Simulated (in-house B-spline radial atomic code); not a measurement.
**Lu⁵¹⁺: excited configurations**

How much energy does it take to promote electrons of Lu⁵¹⁺ to other shells? Each configuration is solved by itself and compared with the reference.

Program: in-house B-spline radial atomic code version 1. Level of theory: Dirac-Hartree-Fock, average of configuration, Fermi nucleus, basis-set limit. These are calculated values, not measurements, unless marked.

### 1 What is computed

```
element       : lutetium (Z = 71)
charge        : +51
electrons     : 20
configuration : [Ar] 3d2
Hamiltonian   : Dirac-Coulomb
nucleus       : Fermi, rms radius 5.370 fm
```

Outer shells as boxes (Hund's rule):

[Ar] 3d2
```
[Ar] core
3d [↑ ][↑ ][  ][  ][  ]
```

The boxes draw the filling by Hund's rule, which heavy ions in jj coupling don't follow; these runs average over all states of the configuration.

Input settings:

```ini
Z = 71
electrons = 20.0
configuration = [Ar] 3d2
hamiltonian = dirac
method = hf
spin_polarised = False
nucleus = fermi
rms_radius = 5.37
mass_number = 175
atomic_mass = 174.940777211
speed_of_light = 137.035999084
```

From the earlier run of the reference: total energy -12148.016722 hartree. Levels, eight at most:

```tsv
orbital	occupation	energy (eV)	<r> (bohr)
2s1/2	2	-14273.4	0.08051
2p1/2	2	-13775.0	0.06686
2p3/2	4	-12638.5	0.07422
3s1/2	2	-5422.17	0.1996
3p1/2	2	-5214.95	0.1888
3p3/2	4	-4932.63	0.2003
3d3/2	0.8	-4673.45	0.1726
3d5/2	1.2	-4609.37	0.1761
```

### 2 Configuration [Ar] 3d1 7g1

The settings differ from step 1 so:

```diff
@@ -2,3 +2,3 @@
 electrons = 20.0
-configuration = [Ar] 3d2
+configuration = [Ar] 3d1 7g1
 hamiltonian = dirac
```

From the run's result record (rounded, not every field):

```text
{
  "status": "converged",
  "iterations": 8,
  "energy [hartree]": {"total": -12005.5100356, "kinetic": 13626.4961791, "nuclear": -26999.4294647, "coulomb": 1536.87742333, "exact_exchange": -169.454173387},
  "breit [hartree]": {"gaunt": 14.67736, "retardation": -1.439608, "frequency_dependence": -0.2654705},
  "qed [hartree]": {"self_energy": 11.92407, "uehling": -2.142092, "wichmann_kroll": 0.07986068},
  "recoil [hartree]": 0.0267326,
  "total_with_corrections [hartree]": -11982.6491784,
  "orbitals [hartree, bohr; first row names the columns]": [
    ["name", "occ", "eps", "<r>"],
    ["1s1/2", 2.0, -2471.3875, 0.019317],
    ["2s1/2", 2.0, -529.49194, 0.080438],
    ["2p1/2", 2.0, -511.26261, 0.066797],
    ["2p3/2", 4.0, -469.43817, 0.074133],
    ["3s1/2", 2.0, -202.66129, 0.19861],
    ["3p1/2", 2.0, -195.13339, 0.18772],
    ["3p3/2", 4.0, -184.6286, 0.19909],
    ["3d3/2", 0.4, -175.62837, 0.17127],
    ["3d5/2", 0.6, -173.23226, 0.17477],
    ["7g7/2", 0.44444, -27.77213, 1.2098],
    ["7g9/2", 0.55556, -27.742198, 1.2115]
  ],
  "sum_r [bohr^k]": {"-1": 380.2968, "1": 3.582742, "2": 2.1029},
  "energy_minus_base [hartree]": 142.506687,
  "energy_minus_base_with_corrections [hartree]": 142.413948
}
```

Run time: 0.87 s. Hardware: 1 thread, shared host.

energy_minus_base is the energy less that of the reference run.

Radial density 4πr²n(r) and radial functions P(r) = rR(r):

```tsv
r (bohr)	4πr²n	3d5/2	7g9/2
0.00178	15.64	0.0001	0.0000
0.00268	27.73	0.0004	0.0000
0.00403	46.01	0.0012	0.0000
0.00607	69.51	0.0040	0.0000
0.00914	91.30	0.0124	0.0000
0.0138	99.43	0.0377	0.0000
0.0207	91.08	0.1068	0.0000
0.0312	90.78	0.2845	0.0003
0.0470	115.2	0.6768	0.0017
0.0707	106.8	1.3662	0.0096
0.107	56.05	2.1919	0.0484
0.160	58.11	2.4718	0.1875
0.242	37.40	1.6732	0.5270
0.364	4.457	0.5328	0.7176
0.548	0.09190	0.0540	-0.2375
0.825	0.3947	0.0010	-0.6300
1.24	1.199	0.0000	1.0934
1.87	0.2140	0.0000	0.4637
2.82	0.0001112	0.0000	0.0106
4.24	6.029e-10	0.0000	0.0000
```

Clear maxima of the radial density (full grid of the record): 0.014, 0.058, 0.16, 0.67, 1.2 bohr.

X-ray form factor of the spherical density:

```tsv
sinθ/λ (1/Å)	f (electrons)
0	20.000
0.1	19.851
0.2	19.467
0.3	18.995
0.4	18.562
0.6	17.901
0.8	17.153
1	16.147
1.4	13.990
1.8	11.827
2.5	8.759
4	5.701
6	3.830
```

### 3 Configuration [Ne] 3s2 3p5 3d2 6p1

The settings differ from step 2 so:

```diff
@@ -2,3 +2,3 @@
 electrons = 20.0
-configuration = [Ar] 3d1 7g1
+configuration = [Ne] 3s2 3p5 3d2 6p1
 hamiltonian = dirac
```

Result record:

```text
{
  "status": "converged",
  "iterations": 7,
  "energy [hartree]": {"total": -12004.4756786, "kinetic": 13614.8689953, "nuclear": -26998.3599646, "coulomb": 1544.15397714, "exact_exchange": -165.138686373},
  "breit [hartree]": {"gaunt": 14.55147, "retardation": -1.426298, "frequency_dependence": -0.2585378},
  "qed [hartree]": {"self_energy": 11.90711, "uehling": -2.141192, "wichmann_kroll": 0.07981816},
  "recoil [hartree]": 0.02661666,
  "total_with_corrections [hartree]": -11981.7366917,
  "orbitals [hartree, bohr; first row names the columns]": [
    ["name", "occ", "eps", "<r>"],
    ["1s1/2", 2.0, -2471.1537, 0.019315],
    ["2s1/2", 2.0, -528.6873, 0.080437],
    ["2p1/2", 2.0, -510.48758, 0.06686],
    ["2p3/2", 4.0, -468.63788, 0.074218],
    ["3s1/2", 2.0, -201.87959, 0.19885],
    ["3p1/2", 1.6667, -194.67375, 0.18782],
    ["3p3/2", 3.3333, -184.20862, 0.19918],
    ["3d3/2", 0.8, -174.86446, 0.17154],
    ["3d5/2", 1.2, -172.48485, 0.17505],
    ["6p1/2", 0.33333, -41.830218, 0.914],
    ["6p3/2", 0.66667, -40.78605, 0.93793]
  ],
  "sum_r [bohr^k]": {"-1": 380.2817, "1": 3.282023, "2": 1.405145},
  "energy_minus_base [hartree]": 143.541044,
  "energy_minus_base_with_corrections [hartree]": 143.326435
}
```

Wall time 0.59 s (1 thread, shared host).

### 4 Run with [Ne] 3s2 3p5 3d2 5d1

The settings differ from step 3 so:

```diff
@@ -2,3 +2,3 @@
 electrons = 20.0
-configuration = [Ne] 3s2 3p5 3d2 6p1
+configuration = [Ne] 3s2 3p5 3d2 5d1
 hamiltonian = dirac
```

Result record:

```text
{
  "status": "converged",
  "iterations": 7,
  "energy [hartree]": {"total": -12020.8297202, "kinetic": 13630.2621221, "nuclear": -27042.1423209, "coulomb": 1556.29999866, "exact_exchange": -165.249520053},
  "breit [hartree]": {"gaunt": 14.54693, "retardation": -1.4266, "frequency_dependence": -0.257724},
  "qed [hartree]": {"self_energy": 11.90505, "uehling": -2.141022, "wichmann_kroll": 0.07981077},
  "recoil [hartree]": 0.02662899,
  "total_with_corrections [hartree]": -11998.096654,
  "orbitals [hartree, bohr; first row names the columns]": [
    ["name", "occ", "eps", "<r>"],
    ["1s1/2", 2.0, -2470.5058, 0.019315],
    ["2s1/2", 2.0, -528.01058, 0.08044],
    ["2p1/2", 2.0, -509.80734, 0.066864],
    ["2p3/2", 4.0, -467.95887, 0.074224],
    ["3s1/2", 2.0, -201.29628, 0.19892],
    ["3p1/2", 1.6667, -194.0787, 0.18791],
    ["3p3/2", 3.3333, -183.62337, 0.19928],
    ["3d3/2", 0.8, -174.26178, 0.17151],
    ["3d5/2", 1.2, -171.88499, 0.17501],
    ["5d3/2", 0.4, -57.752227, 0.61813],
    ["5d5/2", 0.6, -57.315054, 0.62346]
  ],
  "sum_r [bohr^k]": {"-1": 380.8984, "1": 2.973966, "2": 0.873622},
  "energy_minus_base [hartree]": 127.187002,
  "energy_minus_base_with_corrections [hartree]": 126.966472
}
```

Wall time 0.52 s (1 thread, shared host).

### 5 Run with [Ne] 3s2 3p5 3d2 7p1

The settings differ from step 4 so:

```diff
@@ -2,3 +2,3 @@
 electrons = 20.0
-configuration = [Ne] 3s2 3p5 3d2 5d1
+configuration = [Ne] 3s2 3p5 3d2 7p1
 hamiltonian = dirac
```

Result record:

```text
{
  "status": "converged",
  "iterations": 7,
  "energy [hartree]": {"total": -11993.1607668, "kinetic": 13602.9200107, "nuclear": -26968.1082687, "coulomb": 1537.09814691, "exact_exchange": -165.070655748},
  "breit [hartree]": {"gaunt": 14.54078, "retardation": -1.424335, "frequency_dependence": -0.2582523},
  "qed [hartree]": {"self_energy": 11.90658, "uehling": -2.141195, "wichmann_kroll": 0.07981785},
  "recoil [hartree]": 0.02659828,
  "total_with_corrections [hartree]": -11970.430776,
  "orbitals [hartree, bohr; first row names the columns]": [
    ["name", "occ", "eps", "<r>"],
    ["1s1/2", 2.0, -2471.5712, 0.019315],
    ["2s1/2", 2.0, -529.06911, 0.080434],
    ["2p1/2", 2.0, -510.87493, 0.066858],
    ["2p3/2", 4.0, -469.0216, 0.074216],
    ["3s1/2", 2.0, -202.22007, 0.19882],
    ["3p1/2", 1.6667, -195.0163, 0.1878],
    ["3p3/2", 3.3333, -184.54795, 0.19916],
    ["3d3/2", 0.8, -175.21351, 0.17152],
    ["3d5/2", 1.2, -172.83281, 0.17502],
    ["7p1/2", 0.33333, -30.248207, 1.2707],
    ["7p3/2", 0.66667, -29.604458, 1.2988]
  ],
  "sum_r [bohr^k]": {"-1": 379.8556, "1": 3.641226, "2": 2.295295},
  "energy_minus_base [hartree]": 154.855955,
  "energy_minus_base_with_corrections [hartree]": 154.63235
}
```

It took 0.55 s on 1 thread, shared host.

### 6 Run with [Ar] 3d1 4f1

The settings differ from step 5 so:

```diff
@@ -2,3 +2,3 @@
 electrons = 20.0
-configuration = [Ne] 3s2 3p5 3d2 7p1
+configuration = [Ar] 3d1 4f1
 hamiltonian = dirac
```

Result record:

```text
{
  "status": "converged",
  "iterations": 8,
  "energy [hartree]": {"total": -12064.7826418, "kinetic": 13685.8101415, "nuclear": -27159.6059245, "coulomb": 1579.05756355, "exact_exchange": -170.044422365},
  "breit [hartree]": {"gaunt": 14.68383, "retardation": -1.441431, "frequency_dependence": -0.265178},
  "qed [hartree]": {"self_energy": 11.92249, "uehling": -2.141881, "wichmann_kroll": 0.07985278},
  "recoil [hartree]": 0.02690431,
  "total_with_corrections [hartree]": -12041.9180545,
  "orbitals [hartree, bohr; first row names the columns]": [
    ["name", "occ", "eps", "<r>"],
    ["1s1/2", 2.0, -2469.1184, 0.019317],
    ["2s1/2", 2.0, -527.20304, 0.08044],
    ["2p1/2", 2.0, -508.97533, 0.066799],
    ["2p3/2", 4.0, -467.15047, 0.074136],
    ["3s1/2", 2.0, -200.58131, 0.19888],
    ["3p1/2", 2.0, -193.03272, 0.188],
    ["3p3/2", 4.0, -182.5625, 0.19943],
    ["3d3/2", 0.4, -173.49529, 0.17158],
    ["3d5/2", 0.6, -171.10703, 0.1751],
    ["4f5/2", 0.42857, -87.213114, 0.32797],
    ["4f7/2", 0.57143, -86.899273, 0.33004]
  ],
  "sum_r [bohr^k]": {"-1": 382.5528, "1": 2.703964, "2": 0.5663121},
  "energy_minus_base [hartree]": 83.2340805,
  "energy_minus_base_with_corrections [hartree]": 83.1450719
}
```

It took 0.63 s on 1 thread, shared host.

### 7 The excitation energies

| net move | configuration | energy above the reference (eV) | with Breit, QED, recoil (eV) | largest <r> (bohr) |
| --- | --- | --- | --- | --- |
| 3d → 4f | [Ar] 3d1 4f1 | 2264.91 | 2262.49 | 0.330 |
| 3p → 5d | [Ne] 3s2 3p5 3d2 5d1 | 3460.93 | 3454.93 | 0.623 |
| 3d → 7g | [Ar] 3d1 7g1 | 3877.80 | 3875.28 | 1.21 |
| 3p → 6p | [Ne] 3s2 3p5 3d2 6p1 | 3905.95 | 3900.11 | 0.938 |
| 3p → 7p | [Ne] 3s2 3p5 3d2 7p1 | 4213.85 | 4207.76 | 1.30 |

Quantum defects of the promoted electron, δ = n − ζ/√(−2ε) with ζ = 52 and ε its orbital energy in hartree:

| promotion | δ |
| --- | --- |
| 3d → 4f | 0.059 |
| 3p → 5d | 0.151 |
| 3d → 7g | 0.021 |
| 3p → 6p | 0.267 |
| 3p → 7p | 0.266 |

**Reading.** The lowest of them is 3d → 4f at 2264.91 eV and the highest 3p → 7p at 4213.85 eV. Of those tabulated, the defect is largest for 6p (0.27) and least for 7g (0.02); at this charge much of the defect is relativistic. Two partly filled shells share a symmetry and can mix in the average, which may lower the energy, for: 3p → 5d; 3p → 6p; 3p → 7p. These are averages over configurations, without correlation, not spectroscopic levels.
